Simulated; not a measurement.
# Mg2H: one candidate structure

Where does Mg2H go from the start given, Li2Pt type (P6/mmm, No. 191)?

Program: an electronic-structure code. Level of theory: DFT PBE, scalar-relativistic, plane waves, PAW. These are calculated values, not measurements.

### 1 Starting point

Symmetry: P6/mmm, No. 191, hexagonal system. The conventional cell has a = 4.303 Å, b = 4.303 Å, c = 2.735 Å, α = 90.00°, β = 90.00°, γ = 120.00°. Around Mg (site symmetry -6m2) lie 5 Mg at 2.48 to 2.74 Å and 6 H at 2.84 Å. H (site symmetry 6/mmm) is surrounded by 2 H at 2.74 Å and 12 Mg at 2.84 Å.

Structure file:

```cif
data_structure
_symmetry_space_group_name_H-M 'P6/mmm'
_symmetry_Int_Tables_number 191
_cell_length_a 4.3028
_cell_length_b 4.3028
_cell_length_c 2.7353
_cell_angle_alpha 90.000
_cell_angle_beta 90.000
_cell_angle_gamma 120.000
_cell_volume 43.86
loop_
_atom_site_label
_atom_site_type_symbol
_atom_site_symmetry_multiplicity
_atom_site_Wyckoff_symbol
_atom_site_fract_x
_atom_site_fract_y
_atom_site_fract_z
_atom_site_occupancy
Mg1 Mg 2 d 0.33333 0.66667 0.50000 1
H1 H 1 a 0.00000 0.00000 0.00000 1
```

### 2 Quick check of gap, pressure and forces

The input, input.yaml:

```yaml
crystal:
  lattice:
    - [4.3028377328, 0.0, 0.0]
    - [-2.1514188664, 3.7263667851, 0.0]
    - [0.0, 0.0, 2.7352732869]
  atoms:
    - { symbol: Mg, position: [0.3333333333, 0.6666666667, 0.5] }
    - { symbol: Mg, position: [0.6666666667, 0.3333333333, 0.5] }
    - { symbol: H, position: [0.0, 0.0, 0.0] }
basis:
  ecutwfc: 420
kpoints:
  mp_grid: { grid: [6, 6, 6] }
hamiltonian:
  xc: pbe
scf:
  occupations: { method: gaussian, width: 0.1 }
  lower_state_search: "off"
output:
  forces: true
  stress: true
  eigenvalues: true
```

On the command line:

```console
> dft run input.yaml --threads 1 --pin off --max-ram 2560MiB --backend cpu --events-out ev --progress --plain --runs-dir out
```

The program printed, cut to the lines that bear on the results:

```text
Warning: RAYON_NUM_THREADS=1 ignored (pool sized by the plan → 1); use --threads N
[...]
Pseudopotentials: kind: paw
Pseudopotential: Mg, paw, valence charge 10, recommended cutoff 420 eV (normal), Mg.paw
Pseudopotential: H, paw, valence charge 1, recommended cutoff 420 eV (normal), H.paw
Functional definition: PBE
[...]
Crystal: 3 atoms, lattice volume = 43.857 Å³
Basis set: ecut = 420 eV, 879 PW (Γ), exchange–correlation on 60×60×40 points (8 copies of the dense FFT grid, shifted against one another)
Bands: 15, of which v1, the nominal top of the filled ones, is band 11 counted from 1 (10 counted from 0)
Symmetry: 24 space group operations
Space group: P6/mmm (ITA 191), of the structure as read, at distance tolerance 3.5e-5 Å
k-points: 28 of 216
[...]
SCF iter   1: F=—  HF=-3860.401393 eV  |F-HF|=—  |Δ(HF+E_count)|=         —  Δρ=2.91e-3  dr2=6.83e-3  ethr=1.77e-3  ⟨swp⟩=5.2  Hψ=2118  notcnv=0
[...]
SCF iter   6: F=-3860.399807 eV  HF=-3860.399807 eV  |F-HF|=1.30e-9  |Δ(HF+E_count)|=   4.65e-8  Δρ=1.75e-6  dr2=2.11e-9  ethr=4.76e-10  ⟨swp⟩=5.9  Hψ=1601  notcnv=0
[...]
SCF converged after 6 iterations
Free energy (F): -3860.399807 eV
[...]
E sigma→0 (E₀):  -3860.397178 eV
Entropy (-TS):   -0.005260 eV (-1.753 meV/atom)
Fermi energy:    6.352280 eV
[...]
--- Forces (eV/Å), atoms counted from 1 ---
  atom   1  Mg     0.00000000     0.00000000     0.00000000
  atom   2  Mg     0.00000000    -0.00000000     0.00000000
  atom   3  H      0.00000000     0.00000000     0.00000000
[...]
--- Stress (GPa, compression-positive) ---
       18.276530       0.000000       0.000000
        0.000000      18.276530       0.000000
        0.000000       0.000000       6.702785
  P = ⅓ Tr σ = 14.4186 GPa (144.186 kbar)
--- Band table (eV; the first three rows and the last of 28) ---
  k-point 0: bands = ["-69.9952", "-69.9554", "-36.8286", "-36.8286", "-36.6841", "-36.6841", "-36.6615", "-36.6303", "-1.8554", "6.6531", "7.8562", "7.8562", "9.2419", "9.2419", "10.2275"]
[...]
```

It took 1.2 s on 1 thread of Arm Neoverse V1, shared host; peak memory 0.26 GiB.

Read-out: pressure 14.4 GPa, largest force 0.00 eV/Å, gap on this mesh none (metal). Stress or forces are large, so a loose relaxation on a coarse mesh comes first.

### 3 Rough relaxation on the coarse mesh

Changes to input.yaml since step 2:

```diff
@@ -22 +22,6 @@
   eigenvalues: true
+relax:
+  adjacent_minimum: "off"
+  f_tol: 0.04
+  max_steps: 70
+  cell: { stress_tol: 0.4 }
```

On the command line:

```console
> dft run input.yaml --threads 1 --pin off --max-ram 2560MiB --backend cpu --events-out ev --progress --plain --runs-dir out
```

The program printed:

```text
Warning: RAYON_NUM_THREADS=1 ignored (pool sized by the plan → 1); use --threads N
Engine: dft, aarch64-unknown-linux-gnu
Pseudopotentials: kind: paw
Pseudopotential: Mg, paw, valence charge 10, recommended cutoff 420 eV (normal), Mg.paw
Pseudopotential: H, paw, valence charge 1, recommended cutoff 420 eV (normal), H.paw
Functional definition: PBE
  parameter kappa = 0.804
  parameter beta = 0.06672455060314922
  exchange = pbe_x(kappa = kappa, mu = beta*pi^2/3)
  correlation = pbe_c(beta = beta)
Crystal: 3 atoms, lattice volume = 43.857 Å³
Basis set: ecut = 420 eV, 879 PW (Γ), exchange–correlation on 60×60×40 points (8 copies of the dense FFT grid, shifted against one another)
Bands: 15, of which v1, the nominal top of the filled ones, is band 11 counted from 1 (10 counted from 0)
Symmetry: 24 space group operations
Space group: P6/mmm (ITA 191), of the structure as read, at distance tolerance 3.5e-5 Å
k-points: 28 of 216
Non-local potential: Mg, projectors of the file, l = 0: 3, l = 1: 2, l = 2: 1
Non-local potential: H, projectors of the file, l = 0: 2, l = 1: 1
PAW form: soft (Blöchl's): semilocal exchange-correlation on the pseudo side does not see the compensation charge
PAW one-centre angular grid: Mg, 110 points (default); XC on 64 Gauss nodes
PAW one-centre angular grid: H, 110 points (default); XC on 64 Gauss nodes
Initial density: superposition of atomic densities (neutral atoms: chi_scale 0, normalization atom), corrected by the library's trained network
Initial wavefunctions: pseudopotential atomic-orbital guess
Functional: x = pbe(κ = 0.804, μ = 0.2195149727645171), c = pbe(β = 0.06672455060314922)
SCF iter   1: F=—  HF=-3860.401392 eV  |F-HF|=—  |Δ(HF+E_count)|=         —  Δρ=2.91e-3  dr2=6.83e-3  ethr=1.77e-3  ⟨swp⟩=5.2  Hψ=2115  notcnv=0
preconditioner: auto → none  [metal: Δε(μ)=0.048 eV  Ē_g=7.562 eV  σ=0.100 eV  W_gap=0.26  n_scr=8 (ndim 8)  ℏωp=12.5 eV  f_vac=0.000  D(μ)=1.20/eV (n_scr^D=6)  sad-step TF]
SCF iter   2: F=—  HF=-3860.400077 eV  |F-HF|=—  |Δ(HF+E_count)|=   1.31e-3  Δρ=1.38e-3  dr2=1.69e-3  ethr=3.25e-5  ⟨swp⟩=1.2  Hψ=654  notcnv=0  defer=1
SCF iter   3: F=—  HF=-3860.399836 eV  |F-HF|=—  |Δ(HF+E_count)|=   2.41e-4  Δρ=3.15e-4  dr2=7.31e-5  ethr=8.05e-6  ⟨swp⟩=1.7  Hψ=439  notcnv=0  defer=1
SCF iter   4: F=—  HF=-3860.399809 eV  |F-HF|=—  |Δ(HF+E_count)|=   2.75e-5  Δρ=9.61e-5  dr2=3.72e-6  ethr=3.48e-7  ⟨swp⟩=2.2  Hψ=559  notcnv=0  defer=1
SCF iter   5: F=—  HF=-3860.399808 eV  |F-HF|=—  |Δ(HF+E_count)|=   1.33e-6  Δρ=2.01e-5  dr2=2.04e-7  ethr=1.77e-8  ⟨swp⟩=2.4  Hψ=709  notcnv=0  defer=1
SCF iter   6: F=-3860.399807 eV  HF=-3860.399807 eV  |F-HF|=1.30e-9  |Δ(HF+E_count)|=   4.66e-8  Δρ=1.74e-6  dr2=2.10e-9  ethr=4.76e-10  ⟨swp⟩=5.9  Hψ=1603  notcnv=0
SCF 1 converged in 6 iterations: F = -3860.399807 eV  dr2 = 2.10e-9
relax step   1: F+E_penalty+E_count = -3860.39980749 eV  Δ(F+E_penalty+E_count) = +0.000e0 eV  max|allowed force component| = 5.551e-17 eV/Å  Δτ_max = 0.0000 Å  P = +14.419 GPa  Ω = 43.857 Å³  (6 SCF iters, dr2 threshold 1.00e-7 eV, accepted)
Crystal: 3 atoms, lattice volume = 49.443 Å³
Basis set: ecut = 420 eV, 951 PW (Γ), exchange–correlation on 60×60×40 points (8 copies of the dense FFT grid, shifted against one another)
Initial density: handed on by an earlier stage of this run
Initial wavefunctions: those handed on with the density
iter 1 solved again at ethr=1.90e-5 eV; its pass at ethr=3.10e-3 eV (dr2=3.99e-3 eV) is discarded
SCF iter   1: F=—  HF=-3860.807528 eV  |F-HF|=—  |Δ(HF+E_count)|=         —  Δρ=2.44e-3  dr2=4.03e-3  ethr=1.90e-5  ⟨swp⟩=1.1  Hψ=2807  notcnv=0
preconditioner: auto → none  [metal: Δε(μ)=0.079 eV  Ē_g=7.004 eV  σ=0.100 eV  W_gap=0.42  n_scr=8 (ndim 8)  ℏωp=11.8 eV  f_vac=0.000  D(μ)=1.12/eV (n_scr^D=6)]
SCF iter   2: F=—  HF=-3860.805556 eV  |F-HF|=—  |Δ(HF+E_count)|=   1.97e-3  Δρ=9.71e-4  dr2=5.96e-4  ethr=1.90e-5  ⟨swp⟩=1.1  Hψ=422  notcnv=0
SCF iter   3: F=—  HF=-3860.805131 eV  |F-HF|=—  |Δ(HF+E_count)|=   4.24e-4  Δρ=4.04e-4  dr2=1.35e-4  ethr=2.84e-6  ⟨swp⟩=1.9  Hψ=466  notcnv=0
SCF iter   4: F=—  HF=-3860.805061 eV  |F-HF|=—  |Δ(HF+E_count)|=   7.00e-5  Δρ=4.81e-5  dr2=1.16e-6  ethr=6.42e-7  ⟨swp⟩=1.8  Hψ=454  notcnv=0
SCF iter   5: F=-3860.805061 eV  HF=-3860.805061 eV  |F-HF|=2.47e-8  |Δ(HF+E_count)|=   1.43e-8  Δρ=9.04e-6  dr2=3.67e-8  ethr=1.43e-9  ⟨swp⟩=5.8  Hψ=1933  notcnv=0
SCF 2 converged in 5 iterations: F = -3860.805061 eV  dr2 = 3.67e-8
relax step   2: F+E_penalty+E_count = -3860.80506150 eV  Δ(F+E_penalty+E_count) = -4.053e-1 eV  max|allowed force component| = 3.701e-17 eV/Å  Δτ_max = 0.0000 Å  P = +7.353 GPa  Ω = 49.443 Å³  energy of the carried Pulay correction = -1.382e-3 eV  (5 SCF iters, dr2 threshold 3.00e-7 eV, accepted)
Crystal: 3 atoms, lattice volume = 55.587 Å³
Basis set: ecut = 420 eV, 1095 PW (Γ), exchange–correlation on 60×60×40 points (8 copies of the dense FFT grid, shifted against one another)
iter 1 solved again at ethr=2.18e-5 eV; its pass at ethr=3.10e-3 eV (dr2=4.57e-3 eV) is discarded
SCF iter   1: F=—  HF=-3861.003027 eV  |F-HF|=—  |Δ(HF+E_count)|=         —  Δρ=2.21e-3  dr2=4.67e-3  ethr=2.18e-5  ⟨swp⟩=1.5  Hψ=2917  notcnv=0
preconditioner: auto → none  [metal: Δε(μ)=0.134 eV  Ē_g=6.528 eV  σ=0.100 eV  W_gap=0.48  n_scr=8 (ndim 8)  ℏωp=11.1 eV  f_vac=0.000  D(μ)=1.44/eV (n_scr^D=6)]
SCF iter   2: F=—  HF=-3861.001203 eV  |F-HF|=—  |Δ(HF+E_count)|=   1.82e-3  Δρ=7.72e-4  dr2=4.90e-4  ethr=2.18e-5  ⟨swp⟩=1.0  Hψ=421  notcnv=0
SCF iter   3: F=—  HF=-3861.000867 eV  |F-HF|=—  |Δ(HF+E_count)|=   3.36e-4  Δρ=1.17e-4  dr2=8.94e-6  ethr=2.33e-6  ⟨swp⟩=1.6  Hψ=457  notcnv=0
SCF iter   4: F=—  HF=-3861.000814 eV  |F-HF|=—  |Δ(HF+E_count)|=   5.27e-5  Δρ=1.62e-5  dr2=1.49e-7  ethr=4.26e-8  ⟨swp⟩=2.2  Hψ=541  notcnv=0
iter 5 did not close the SCF: its close was put off for the readings that it lacked (scf_convergence_deferred on its scf_iter line)
SCF iter   5: F=-3861.000814 eV  HF=-3861.000814 eV  |F-HF|=1.31e-9  |Δ(HF+E_count)|=   5.36e-8  Δρ=1.78e-6  dr2=7.91e-10  ethr=7.08e-10  ⟨swp⟩=2.2  Hψ=711  notcnv=0
SCF iter   6: F=-3861.000814 eV  HF=-3861.000814 eV  |F-HF|=9.05e-11  |Δ(HF+E_count)|=  5.73e-10  Δρ=6.79e-7  dr2=1.76e-10  ethr=3.77e-12  ⟨swp⟩=1.0  Hψ=1249  notcnv=0
SCF 3 converged in 6 iterations: F = -3861.000814 eV  dr2 = 1.76e-10
relax step   3: F+E_penalty+E_count = -3861.00081438 eV  Δ(F+E_penalty+E_count) = -1.958e-1 eV  max|allowed force component| = 9.252e-18 eV/Å  Δτ_max = 0.0000 Å  P = +2.610 GPa  Ω = 55.587 Å³  energy of the carried Pulay correction = -2.725e-3 eV  (6 SCF iters, dr2 threshold 3.00e-7 eV, accepted)
Crystal: 3 atoms, lattice volume = 59.564 Å³
Basis set: ecut = 420 eV, 1155 PW (Γ), exchange–correlation on 60×60×40 points (8 copies of the dense FFT grid, shifted against one another)
iter 1 solved again at ethr=4.43e-6 eV; its pass at ethr=3.10e-3 eV (dr2=9.31e-4 eV) is discarded
SCF iter   1: F=—  HF=-3861.043325 eV  |F-HF|=—  |Δ(HF+E_count)|=         —  Δρ=9.70e-4  dr2=9.68e-4  ethr=4.43e-6  ⟨swp⟩=2.0  Hψ=3024  notcnv=0
preconditioner: auto → none  [insulator: Δε(μ)=0.104 eV  Ē_g=6.242 eV  σ=0.100 eV  W_gap=0.54  n_scr=8 (ndim 8)  ℏωp=10.8 eV  f_vac=0.000  D(μ)=1.21/eV (n_scr^D=6)  ε∞_Penn≈4.0]
SCF iter   2: F=—  HF=-3861.042929 eV  |F-HF|=—  |Δ(HF+E_count)|=   3.96e-4  Δρ=3.87e-4  dr2=1.25e-4  ethr=4.43e-6  ⟨swp⟩=1.0  Hψ=420  notcnv=0
SCF iter   3: F=—  HF=-3861.042838 eV  |F-HF|=—  |Δ(HF+E_count)|=   9.11e-5  Δρ=5.46e-5  dr2=2.06e-6  ethr=5.95e-7  ⟨swp⟩=1.7  Hψ=462  notcnv=0
iter 4 did not close the SCF: its close was put off for the readings that it lacked (scf_convergence_deferred on its scf_iter line)
SCF iter   4: F=-3861.042837 eV  HF=-3861.042837 eV  |F-HF|=1.34e-8  |Δ(HF+E_count)|=   9.80e-7  Δρ=9.27e-6  dr2=5.24e-8  ethr=9.81e-9  ⟨swp⟩=2.1  Hψ=565  notcnv=0
iter 5 did not close the SCF: its close was put off for the readings that it lacked (scf_convergence_deferred on its scf_iter line)
SCF iter   5: F=-3861.042837 eV  HF=-3861.042837 eV  |F-HF|=1.00e-10  |Δ(HF+E_count)|=   2.08e-8  Δρ=8.25e-7  dr2=2.57e-10  ethr=2.49e-10  ⟨swp⟩=2.0  Hψ=484  notcnv=0
SCF iter   6: F=-3861.042837 eV  HF=-3861.042837 eV  |F-HF|=8.19e-12  |Δ(HF+E_count)|=  1.76e-10  Δρ=1.58e-7  dr2=9.57e-12  ethr=1.22e-12  ⟨swp⟩=1.0  Hψ=1241  notcnv=0
SCF 4 converged in 6 iterations: F = -3861.042837 eV  dr2 = 9.57e-12
relax step   4: F+E_penalty+E_count = -3861.04283698 eV  Δ(F+E_penalty+E_count) = -4.202e-2 eV  max|allowed force component| = 6.168e-18 eV/Å  Δτ_max = 0.0000 Å  P = +0.499 GPa  Ω = 59.564 Å³  energy of the carried Pulay correction = -3.509e-3 eV  (6 SCF iters, dr2 threshold 3.00e-7 eV, accepted)
Crystal: 3 atoms, lattice volume = 60.576 Å³
Basis set: ecut = 420 eV, 1179 PW (Γ), exchange–correlation on 60×60×40 points (8 copies of the dense FFT grid, shifted against one another)
iter 1 solved again at ethr=1.77e-7 eV; its pass at ethr=3.10e-3 eV (dr2=3.72e-5 eV) is discarded
SCF iter   1: F=—  HF=-3861.044681 eV  |F-HF|=—  |Δ(HF+E_count)|=         —  Δρ=1.72e-4  dr2=2.12e-5  ethr=1.77e-7  ⟨swp⟩=3.2  Hψ=3063  notcnv=0
preconditioner: auto → none  [insulator: Δε(μ)=0.145 eV  Ē_g=6.174 eV  σ=0.100 eV  W_gap=0.69  n_scr=8 (ndim 8)  ℏωp=10.7 eV  f_vac=0.000  D(μ)=1.08/eV (n_scr^D=6)  ε∞_Penn≈4.0]
SCF iter   2: F=—  HF=-3861.044673 eV  |F-HF|=—  |Δ(HF+E_count)|=   7.30e-6  Δρ=8.48e-5  dr2=4.12e-6  ethr=1.01e-7  ⟨swp⟩=1.0  Hψ=420  notcnv=0
iter 3 did not close the SCF: its close was put off for the readings that it lacked (scf_convergence_deferred on its scf_iter line)
SCF iter   3: F=-3861.044670 eV  HF=-3861.044670 eV  |F-HF|=2.34e-8  |Δ(HF+E_count)|=   3.38e-6  Δρ=9.72e-6  dr2=7.07e-8  ethr=1.96e-8  ⟨swp⟩=2.0  Hψ=475  notcnv=0
iter 4 did not close the SCF: its close was put off for the readings that it lacked (scf_convergence_deferred on its scf_iter line)
SCF iter   4: F=-3861.044670 eV  HF=-3861.044670 eV  |F-HF|=1.50e-10  |Δ(HF+E_count)|=   1.35e-8  Δρ=2.80e-6  dr2=3.53e-9  ethr=3.37e-10  ⟨swp⟩=2.1  Hψ=545  notcnv=0
iter 5 did not close the SCF: its close was put off for the readings that it lacked (scf_convergence_deferred on its scf_iter line)
SCF iter   5: F=-3861.044670 eV  HF=-3861.044670 eV  |F-HF|=2.82e-11  |Δ(HF+E_count)|=   1.04e-9  Δρ=4.43e-7  dr2=4.78e-11  ethr=1.68e-11  ⟨swp⟩=2.0  Hψ=462  notcnv=0
SCF iter   6: F=-3861.044670 eV  HF=-3861.044670 eV  |F-HF|=4.55e-13  |Δ(HF+E_count)|=  3.64e-12  Δρ=1.06e-7  dr2=3.41e-12  ethr=1.00e-12  ⟨swp⟩=1.4  Hψ=1145  notcnv=0
SCF 5 converged in 6 iterations: F = -3861.044670 eV  dr2 = 3.41e-12
relax step   5: F+E_penalty+E_count = -3861.04467007 eV  Δ(F+E_penalty+E_count) = -1.833e-3 eV  max|allowed force component| = 6.939e-18 eV/Å  Δτ_max = 0.0000 Å  P = +0.026 GPa  Ω = 60.576 Å³  energy of the carried Pulay correction = -3.699e-3 eV  (6 SCF iters, dr2 threshold 3.00e-7 eV, accepted)
Basis set: ecut = 420 eV, 1179 PW (Γ), exchange–correlation on 72×72×40 points (8 copies of the dense FFT grid, shifted against one another)
Initial wavefunctions: pseudopotential atomic-orbital guess (no wavefunctions were taken with the density)
iter 1 solved again at ethr=5.02e-6 eV; its pass at ethr=3.10e-3 eV (dr2=1.05e-3 eV) is discarded
SCF iter   1: F=—  HF=-3861.056662 eV  |F-HF|=—  |Δ(HF+E_count)|=         —  Δρ=7.56e-4  dr2=6.09e-5  ethr=5.02e-6  ⟨swp⟩=2.1  Hψ=3003  notcnv=0
preconditioner: auto → none  [insulator: Δε(μ)=0.147 eV  Ē_g=6.174 eV  σ=0.100 eV  W_gap=0.70  n_scr=8 (ndim 8)  ℏωp=10.7 eV  f_vac=0.000  D(μ)=1.09/eV (n_scr^D=6)  ε∞_Penn≈4.0]
SCF iter   2: F=—  HF=-3861.057376 eV  |F-HF|=—  |Δ(HF+E_count)|=   7.14e-4  Δρ=3.70e-4  dr2=1.11e-5  ethr=2.90e-7  ⟨swp⟩=3.0  Hψ=730  notcnv=0
SCF iter   3: F=—  HF=-3861.057596 eV  |F-HF|=—  |Δ(HF+E_count)|=   2.19e-4  Δρ=5.86e-5  dr2=3.82e-7  ethr=5.27e-8  ⟨swp⟩=2.0  Hψ=489  notcnv=0
SCF iter   4: F=—  HF=-3861.057598 eV  |F-HF|=—  |Δ(HF+E_count)|=   2.13e-6  Δρ=4.04e-6  dr2=3.59e-9  ethr=1.82e-9  ⟨swp⟩=2.0  Hψ=491  notcnv=0
iter 5 did not close the SCF: its close was put off for the readings that it lacked (scf_convergence_deferred on its scf_iter line)
SCF iter   5: F=-3861.057598 eV  HF=-3861.057598 eV  |F-HF|=4.16e-10  |Δ(HF+E_count)|=   3.14e-8  Δρ=1.10e-6  dr2=5.70e-10  ethr=1.71e-11  ⟨swp⟩=2.1  Hψ=712  notcnv=0
SCF iter   6: F=-3861.057598 eV  HF=-3861.057598 eV  |F-HF|=4.73e-11  |Δ(HF+E_count)|=  6.56e-10  Δρ=2.16e-7  dr2=6.17e-12  ethr=2.72e-12  ⟨swp⟩=2.1  Hψ=1370  notcnv=0
SCF 6 converged in 6 iterations: F = -3861.057598 eV  dr2 = 6.17e-12
relax step   6: F+E_penalty+E_count = -3861.05759794 eV  Δ(F+E_penalty+E_count) = -1.293e-2 eV  max|allowed force component| = 3.855e-18 eV/Å  Δτ_max = 0.0000 Å  P = +0.291 GPa  Ω = 60.576 Å³  stress off target by 3.53e-1 GPa  SCF on the basis re-selected at this cell (its energy is not comparable with the rows above)  (6 SCF iters)
basis re-selected at this cell: Δ(F+E_penalty+E_count) = -1.293e-2 eV, ΔP = +0.265 GPa vs the last step (what re-selecting the basis moved, of the pressure what is left beyond the Pulay correction that the steps carried, after the strain that the cell walked since its last selection, with what the two solves' SCF thresholds leave and, on support functions, any second-order correction that the steps lacked; it is no measure of the basis error at this ecutwfc). The dense FFT grid was sized anew with the basis: this SCF ran on 36×36×20 points, the steps before it on 30×30×20, so part of this shift can come from that change (see relax.cell in the input reference). This SCF's stress stands 3.53e-1 GPa from its target on what of the cell is left free (relax.cell.stress_tol is 4.00e-1 GPa) and its largest allowed force component is 3.85e-18 eV/Å (relax.f_tol is 4.00e-2 eV/Å): within both
SCF converged after 6 iterations
Free energy (F): -3861.057598 eV
Harris-Foulkes:  -3861.057598 eV  (|F-HF|=4.73e-11)
Internal energy: -3861.052188 eV  (E = F + TS)
E sigma→0 (E₀):  -3861.054893 eV
Entropy (-TS):   -0.005410 eV (-1.803 meV/atom)
Fermi energy:    3.540539 eV
--- Per-component energies (eV) ---
  E_band       = -760.257637
  E_kinetic    = 159.497474
  E_local      = -3549.341142  (includes V_loc(G=0)·N_el)
  E_nonlocal   = 194.059330
  E_hartree    = 1288.080198
  E_xc         = -63.610280
  E_vxc        = -82.051646  (∫ρ·V_xc dr)
  E_paw        = -586.185773  (= ΣΔE_a)
  E_vpaw       = -58.581079  (= ΣTr[D̂ρ^β])
  E_aug_tail   = -0.000928  (compensation charges beyond the density's cutoff)
  E_ewald      = -1303.551067
  E_smearing   = -0.005410  (= −TS)
  E_closure    = -0.000000  (closes the sum)
  Σ components = -3861.057598   (vs F -3861.057598, Δ=0.00e0)
--- Forces (eV/Å), atoms counted from 1 ---
  atom   1  Mg     0.00000000     0.00000000     0.00000000
  atom   2  Mg     0.00000000    -0.00000000     0.00000000
  atom   3  H      0.00000000    -0.00000000     0.00000000
  max |Σ_I F_I| component: 3.47e-18 eV/Å
--- Stress (GPa, compression-positive) ---
        0.352715       0.000000       0.000000
        0.000000       0.352715       0.000000
        0.000000       0.000000       0.168538
  P = ⅓ Tr σ = 0.2913 GPa (2.913 kbar)
--- Band table (eV; the first three rows and the last of 28) ---
  k-point 0: bands = ["-72.7672", "-72.7592", "-39.5483", "-39.5483", "-39.5062", "-39.5062", "-39.4936", "-39.4857", "-2.8804", "3.4496", "4.6129", "4.6129", "5.5894", "6.3898", "6.3898"]
  k-point 1: bands = ["-72.7664", "-72.7584", "-39.5472", "-39.5472", "-39.5053", "-39.5053", "-39.5044", "-39.4960", "-2.4047", "3.7372", "5.0472", "5.0472", "6.0373", "6.8516", "6.8516"]
  k-point 2: bands = ["-72.7648", "-72.7569", "-39.5449", "-39.5449", "-39.5260", "-39.5164", "-39.5036", "-39.5036", "-1.0085", "3.9358", "5.5309", "6.3425", "6.3425", "7.2285", "8.2310"]
  k-point 27: bands = ["-72.7600", "-72.7600", "-39.5482", "-39.5316", "-39.5316", "-39.5233", "-39.5233", "-39.4984", "2.3338", "3.8618", "3.8618", "4.2654", "4.2654", "5.3593", "9.6933"]
--- Relaxed structure (5 steps of the walk, 5 accepted, 1 SCFs on fresh bases) ---
  F+E_penalty+E_count = -3861.05759794 eV   max|allowed force component| = 3.855e-18 eV/Å   (the final SCF, on the basis selected at the relaxed cell)
  cell:  # Å, volume = 60.5765 Å³
    - [4.888753278122674, 0.0, 0.0]
    - [-2.444376639061337, 4.233784531688687, 0.0]
    - [0.0, 0.0, 2.926692424812372]
  atoms:
    - { symbol: Mg, position: [0.3333333333333333, 0.6666666666666666, 0.5] }
    - { symbol: Mg, position: [0.6666666666666666, 0.3333333333333333, 0.5] }
    - { symbol: H, position: [-9.004074962147855e-35, 2.3823026152617616e-35, 0.0] }
```

It took 8.4 s on 1 thread of Arm Neoverse V1, shared host; peak memory 0.3 GiB.

The steps of the relaxation:

| step | energy from step 1 (eV/cell) | largest force component (eV/Å) | pressure (GPa) | volume (Å³) |
| --- | --- | --- | --- | --- |
| 1 | 0.0000 | 0.0000 | 14.42 | 43.86 |
| 2 | -0.4053 | 0.0000 | 7.35 | 49.44 |
| 3 | -0.6010 | 0.0000 | 2.61 | 55.59 |
| 4 | -0.6430 | 0.0000 | 0.50 | 59.56 |
| 5 | -0.6449 | 0.0000 | 0.03 | 60.58 |
| 6 | -0.6578 | 0.0000 | 0.29 | 60.58 |

Step 1 is the start. Step 6 repeats the geometry before it on a plane-wave basis chosen anew for that cell, so its energy need not be comparable with the rows above.

|  | before | after | change |
| --- | --- | --- | --- |
| a (Å) | 4.303 | 4.889 | +13.6 % |
| b (Å) | 4.303 | 4.889 | +13.6 % |
| c (Å) | 2.735 | 2.927 | +7.0 % |
| volume (Å³/atom) | 14.62 | 20.19 | +38.1 % |
| shortest distance (Å) | 2.484 | 2.823 | +13.6 % |
| space group (0.01 Å) | P6/mmm | P6/mmm | same |

The run keeps the 24 symmetry operations of the start, so it could not have lowered the symmetry.

(Part 1 of 2 ends here.)
